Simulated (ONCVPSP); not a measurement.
**An ONCV potential for N, from input to tests**

Do these settings give a usable potential? It is generated, then checked for transferability, scattering, ghosts and hardness.

Method: ONCVPSP 4.0.1.1 (patched build), PBE, scalar-relativistic.

### Step 1. The design

The settings as typed:

```json
{
  "element": "nitrogen (N, Z = 7)",
  "type": "optimised norm-conserving Vanderbilt (ONCV)",
  "frozen core": "[He]",
  "valence charge": "5",
  "reference configuration": "2s2 2p3",
  "partial waves": "2s: rc 0.90 bohr, ncon 4, nbas 8, qcut 6 1/bohr, local; 2p: rc 1.60 bohr, ncon 4, nbas 7, qcut 7.4 1/bohr, 2 projectors, debl 2.7 Ha; d scattering state at 0.22 Ha: rc 1.60 bohr, ncon 4, nbas 7, qcut 5.1 1/bohr, 2 projectors, debl 0.4 Ha",
  "local potential": "the s channel",
  "core correction": "polynomial model core, fcfact 0.55"
}
```

An earlier all-electron run gives the scale for the radii.

All-electron outer shells of the reference configuration (PBE, scalar-relativistic, ld1.x):

```tsv
shell	level (eV)	outermost node (bohr)	outermost maximum (bohr)
1s	-384.72	–	0.15
2s	-18.58	0.32	1.02
2p	-7.09	–	0.98
```

### Step 2. Generating the potential

Contents of N.dat:

```
# ATOM AND REFERENCE CONFIGURATION
# atsym  z   nc   nv     iexc    psfile
  N 7.00    1    2        4      upf
#
#   n    l    f
    1    0    2.00
    2    0    2.00
    2    1    3.00
#
# PSEUDOPOTENTIAL AND OPTIMIZATION
# lmax
    2
#
#   l,   rc,      ep,       ncon, nbas, qcut
    0    0.90    0.00    4    8    6.00
    1    1.60    0.00    4    7    7.40
    2    1.60    0.22    4    7    5.10
#
# LOCAL POTENTIAL
# lloc, lpopt,  rc(5),   dvloc0
    0    5    0.90    0.00
#
# VANDERBILT-KLEINMAN-BYLANDER PROJECTORs
# l, nproj, debl
    0    0    0.70
    1    2    2.70
    2    2    0.40
#
# MODEL CORE CHARGE
# icmod, fcfact, rcfact
    1    0.55    0.00
#
# LOG DERIVATIVE ANALYSIS
# epsh1, epsh2, depsh
   -2.00    5.00    0.02
#
# OUTPUT GRID
# rlmax, drl
    6.00    0.01
#
# TEST CONFIGURATIONS
# ncnf
    4
# nvcnf
#   n    l    f
    2
    2    0    2.00
    2    1    2.00
#
    2
    2    0    2.00
    2    1    1.00
#
    2
    2    0    2.00
    2    1    0.00
#
    2
    2    0    1.00
    2    1    3.00
#
```

On the command line:

```sh
$ oncvpsp.x < N.dat > N.out
```

Output in N.out (without the consistency checks and plot data):

```text
ONCVPSP  (Optimized Norm-Conservinng Vanderbilt PSeudopotential)
scalar-relativistic version 4.0.1.1, modified

#   n    l    f        energy (Ha)
    1    0    2.00    -1.4138222E+01
    2    0    2.00    -6.8290674E-01
    2    1    3.00    -2.6054783E-01

Reference configufation results
  iterations    23
  all-electron total energy (Ha)   -5.44530351D+01

Begin loop to  construct optimized pseudo wave functions
and semi-local pseudopoentials for all angular momenta

Calculating optimized projector #   1

 for l=   0

    Fraction of norm inside rc  0.251309
    Optimizing pswf for qcut=   6.00 a_B^-1,  ecut=  18.01 Ha
    Residual kinetic energy error=  9.00D-03 Ha

    Energy error per electron        Cutoff
         Ha          eV             Ha
         0.01000     0.27211       17.48
         0.00100     0.02721       95.65
         0.00010     0.00272      202.31
         0.00001     0.00027      233.68

   Wellstate for l =  1  n =  4
     eigenvalue =   2.4395
     asymptotic potential =   2.9395
     half-point radius =  3.1806

Calculating optimized projector #   1

 for l=   1

    Fraction of norm inside rc  0.646949
    Optimizing pswf for qcut=   7.40 a_B^-1,  ecut=  27.34 Ha
    Residual kinetic energy error=  3.32D-05 Ha

    Energy error per electron        Cutoff
         Ha          eV             Ha
         0.01000     0.27211       16.35
         0.00100     0.02721       21.39
         0.00010     0.00272       25.46
         0.00001     0.00027       48.38

Calculating optimized projector #   2

 for l=   1

    Fraction of norm inside rc  0.147739
    Optimizing pswf for qcut=   7.40 a_B^-1,  ecut=  27.34 Ha
    Residual kinetic energy error=  4.23D-04 Ha

    Energy error per electron        Cutoff
         Ha          eV             Ha
         0.01000     0.27211       19.70
         0.00100     0.02721       25.33
         0.00010     0.00272       43.43
         0.00001     0.00027       75.09

   Wellstate for l =  2  n =  3
     eigenvalue =   0.2200
     asymptotic potential =   0.7200
     half-point radius =  9.1499

   Wellstate for l =  2  n =  4
     eigenvalue =   0.6200
     asymptotic potential =   1.1200
     half-point radius =  7.5870

Calculating optimized projector #   1

 for l=   2

    Fraction of norm inside rc  0.005146
    Optimizing pswf for qcut=   5.10 a_B^-1,  ecut=  13.02 Ha
    Residual kinetic energy error=  9.62D-06 Ha

    Energy error per electron        Cutoff
         Ha          eV             Ha
         0.01000     0.27211        0.88
         0.00100     0.02721        3.03
         0.00010     0.00272        7.63
         0.00001     0.00027       12.96

Calculating optimized projector #   2

 for l=   2

    Fraction of norm inside rc  0.031646
    Optimizing pswf for qcut=   5.10 a_B^-1,  ecut=  13.02 Ha
    Residual kinetic energy error=  8.04D-05 Ha

    Energy error per electron        Cutoff
         Ha          eV             Ha
         0.01000     0.27211        2.90
         0.00100     0.02721        7.40
         0.00010     0.00272       12.53
         0.00001     0.00027       20.09

Construct Vanderbilt / Kleinmman-Bylander projectors

B matrix Hermiticity error, ll=   1
   1   2   -8.6336E-05

  Orthonormal projector coefficients -6.6475E+00 -1.2531E+00

B matrix Hermiticity error, ll=   2
   1   2    3.4605E-07

  Orthonormal projector coefficients -3.0044E+01 -2.6739E+00

Model core correction analysis
  based on d2Exc/dn_idn_j

d2excae - all-electron derivatives

   -4.546180D-02   -3.631949D-02
   -3.685350D-02   -3.232465D-02

d2excps - pseudofunction derivatives with no core correction

   -4.444806D-02   -3.826629D-02
   -3.879927D-02   -3.440217D-02

rms 2nd derivative error    1.797203E-03

Polynomial model core charge

d2excps - pseudofunction derivatives with core correction

   -4.350446D-02   -3.776597D-02
   -3.829901D-02   -3.388495D-02

rms 2nd derivative error    1.616132E-03

Pseudoatom total energy   -9.639654

Diagnostic tests using Vanderbilt-Kleinman-Bylander pseudopotentials
  1 or more projectors used as specified by nproj input data

   l    rcore       rmatch      e in        delta e   norm test  slope test

   0   0.9004558   0.9277956  -0.6829067  -0.0000103   1.0000002   0.9999664

   1   1.6086685   1.6575111  -0.2605478  -0.0000019   1.0000209   1.0000299
   1   1.6086685   1.6575111   2.4394522   0.0000341   1.0000701   1.0000701

   2   1.6086685   1.6575111   0.2200000   0.0000063   1.0000274   1.0000274
   2   1.6086685   1.6575111   0.6200000   0.0000096   1.0000357   1.0000357

 Testing for bound ghosts
   n   l    E NL Schr. Eq   E Basis Diag.   E Cutoff

   2   1       -0.260550       -0.254682     85.70

 Testing for highly-localized positive-energy ghosts
       l    <radius>/rc     E Basis Diag.   E Cutoff

       2        0.382517       37.758656     98.35  WARNING - GHOST(+)

Test configuration 0

   n   l     f        eae           eps        diff
   1   0  2.0000  -14.13822183
   2   0  2.0000   -0.68290674   -0.68291703   -1.03D-05
   2   1  3.0000   -0.26054783   -0.26054977   -1.95D-06

    Total energies and differences
      AE_ref= -5.44530351D+01  AE_tst= -5.44530351D+01  dif=  0.00D+00
      PS_ref= -9.63965404D+00  PS_tst= -9.63965404D+00  dif=  2.31D-14
      PSP excitation error= -2.31D-14

Test configuration 1

   n   l     f        eae           eps        diff
   1   0  2.0000  -14.76144207
   2   0  2.0000   -1.19296401   -1.19241723    5.47D-04
   2   1  2.0000   -0.76027961   -0.75759518    2.68D-03

    Total energies and differences
      AE_ref= -5.44530351D+01  AE_tst= -5.39535657D+01  dif=  4.99D-01
      PS_ref= -9.63965404D+00  PS_tst= -9.14109570D+00  dif=  4.99D-01
      PSP excitation error=  9.11D-04

Test configuration 2

   n   l     f        eae           eps        diff
   1   0  2.0000  -15.57681778
   2   0  2.0000   -1.80659260   -1.80153094    5.06D-03
   2   1  1.0000   -1.37852229   -1.36515645    1.34D-02

    Total energies and differences
      AE_ref= -5.44530351D+01  AE_tst= -5.28932188D+01  dif=  1.56D+00
      PS_ref= -9.63965404D+00  PS_tst= -8.08780166D+00  dif=  1.55D+00
      PSP excitation error=  7.96D-03

Test configuration 3

   n   l     f        eae           eps        diff
   1   0  2.0000  -16.56788995
   2   0  2.0000   -2.50354763   -2.48533980    1.82D-02

    Total energies and differences
      AE_ref= -5.44530351D+01  AE_tst= -5.11629894D+01  dif=  3.29D+00
      PS_ref= -9.63965404D+00  PS_tst= -6.38235221D+00  dif=  3.26D+00
      PSP excitation error=  3.27D-02

Test configuration 4

   n   l     f        eae           eps        diff
   1   0  2.0000  -14.76836705
   2   0  1.0000   -1.19709704   -1.19900558   -1.91D-03
   2   1  3.0000   -0.76390853   -0.76455036   -6.42D-04

    Total energies and differences
      AE_ref= -5.44530351D+01  AE_tst= -5.35206244D+01  dif=  9.32D-01
      PS_ref= -9.63965404D+00  PS_tst= -8.70645335D+00  dif=  9.33D-01
      PSP excitation error= -7.90D-04
```

It took 3.2 s on 1 thread of Neoverse-N1, shared host.

All-electron and pseudo partial waves u(r) = r·R(r), from the program's wave files:

```tsv
r (bohr)	2p AE	2p PS
0.080	0.0498	0.0194
0.160	0.1542	0.0753
0.240	0.2734	0.1613
0.320	0.3880	0.2683
0.400	0.4893	0.3850
0.480	0.5741	0.5006
0.560	0.6427	0.6056
0.640	0.6959	0.6928
0.720	0.7348	0.7580
0.800	0.7607	0.8002
0.880	0.7754	0.8209
0.960	0.7808	0.8237
1.040	0.7785	0.8133
1.120	0.7701	0.7944
1.200	0.7568	0.7713
1.280	0.7398	0.7469
1.360	0.7199	0.7225
1.440	0.6979	0.6985
1.520	0.6745	0.6746
1.600	0.6502	0.6501
1.680	0.6252	0.6252
1.760	0.6001	0.6001
1.840	0.5750	0.5750
1.920	0.5502	0.5502
2.000	0.5258	0.5257
2.080	0.5019	0.5018
```

Densities times 4π (e/bohr³); a dash where the program caps the true core:

```tsv
r (bohr)	pseudo valence	true core	model core
0.080	1.566	–	53.69
0.240	2.821	–	38.32
0.400	4.586	11.87	11.24
0.560	5.568	1.566	1.566
0.720	5.582	0.2166	0.2166
0.880	4.58	0.03087	0.03087
1.040	3.314	0.004508	0.004508
1.200	2.276	0.0006709	0.0006709
1.360	1.545	0.0001011	0.0001011
1.520	1.051	1.557e-05	1.557e-05
1.680	0.714	2.424e-06	2.424e-06
1.840	0.4853	4e-07	4e-07
2.000	0.3306	1e-07	1e-07
```

### Step 3. Transferability, from the output's test configurations

Energies count from the reference configuration 2s2 2p3; the error is all-electron less pseudo.

| valence configuration | charge | ΔE all-electron (eV) | error AE − PS (meV) |
| --- | --- | --- | --- |
| 2s2 2p2 | +1 | 13.591 | +25 |
| 2s2 2p1 | +2 | 42.445 | +217 |
| 2s2 2p0 | +3 | 89.526 | +890 |
| 2s1 2p3 | +1 | 25.372 | -21 |

### Step 4. Does it scatter like the atom?

Taken from the files of the generation run. The phase is arctan(r·R′/R) of the radial function R, unwrapped, with energies in Ha. A pole is an energy at which the radial function vanishes at the test radius. The pseudo phase is shifted by a multiple of π to meet the all-electron one at the reference energy. Levels narrower than the energy grid can be missing from the poles. The last column is the largest difference on the grid between −0.5 and +0.5 Ha.

```tsv
channel	radius (bohr)	reference (Ha)	poles AE	poles PS	window around the reference with phases within 0.05 rad (Ha)	largest difference near zero (rad)
s	0.91	-0.68	none	none	the whole range	0.003
p	1.63	-0.26	0.52	0.52	the whole range	0.000
d	1.63	0.22	4.08	4.07	the whole range	0.000
```

Phases (rad) along the scan:

```tsv
E (Ha)	s AE	s PS	p AE	p PS
-1.98	-0.029	-0.036	1.051	1.051
-1.62	-0.207	-0.210	0.931	0.931
-1.26	-0.381	-0.383	0.708	0.709
-0.90	-0.544	-0.544	0.225	0.226
-0.54	-0.688	-0.688	-0.591	-0.591
-0.18	-0.812	-0.813	-1.152	-1.152
0.18	-0.917	-0.919	-1.421	-1.421
0.54	-1.006	-1.010	-1.578	-1.578
0.90	-1.081	-1.086	-1.699	-1.699
1.26	-1.145	-1.152	-1.818	-1.817
1.62	-1.199	-1.208	-1.967	-1.966
1.98	-1.246	-1.257	-2.202	-2.202
2.34	-1.287	-1.300	-2.650	-2.650
2.70	-1.323	-1.338	-3.373	-3.373
3.06	-1.355	-1.372	-3.934	-3.933
3.42	-1.384	-1.403	-4.216	-4.215
3.78	-1.409	-1.432	-4.369	-4.367
4.14	-1.433	-1.458	-4.462	-4.460
4.50	-1.455	-1.483	-4.527	-4.524
4.86	-1.474	-1.506	-4.574	-4.572
```

### Step 5. Convergence and ghost test

From the same output: the cutoffs (Ha) at which the residual kinetic energy of the hardest occupied pseudo-wave falls to 1 and 0.1 mHa per electron are 96 Ha and 202 Ha.

The program's own ghost test: no bound ghost flagged; GHOST(+) flagged for d at 1027.5 eV.

Cutoff (Ha) at which the first wave of each channel reaches a given error (Ha per electron):

```tsv
error	s	p	d
1.0e-02	17.5	16.3	0.9
3.2e-03	32.5	19.1	1.5
1.0e-03	95.6	21.4	3.0
3.2e-04	178.5	23.4	5.1
1.0e-04	202.3	25.5	7.6
3.2e-05	218.2	27.7	10.2
1.0e-05	233.7	48.4	13.0
```

### Step 6. Summary of results

| quantity | value |
| --- | --- |
| cutoffs for 1 and 0.1 mHa per electron, occupied waves | 96 Ha and 202 Ha |
| bound ghosts | none found |
| GHOST(+) flags | d at 1027 eV |
| largest test error (AE − PS) | +890 meV, for 2s2 2p0 |
| largest phase difference near zero energy, channels read | 0.003 rad |
| rms error of d²Exc/dn², without and with the model core | 1.80 and 1.62 mHa |

In words: By total energies transferability is poor: the largest error is 890 meV on 89.5 eV, for 2s2 2p0. That test lies far up in energy; among those under 40 eV, nearer to bonding, the largest error is 25 meV. It counts as very hard, with 96 Ha needed at the looser tolerance. At the looser tolerance the 2s wave is the slowest; 2p needs 21 Ha. It is free of bound ghosts as far as tested. Near zero energy the phases of the channels with partial waves agree within 0.003 rad. The program also flags highly localised states, GHOST(+) (d).
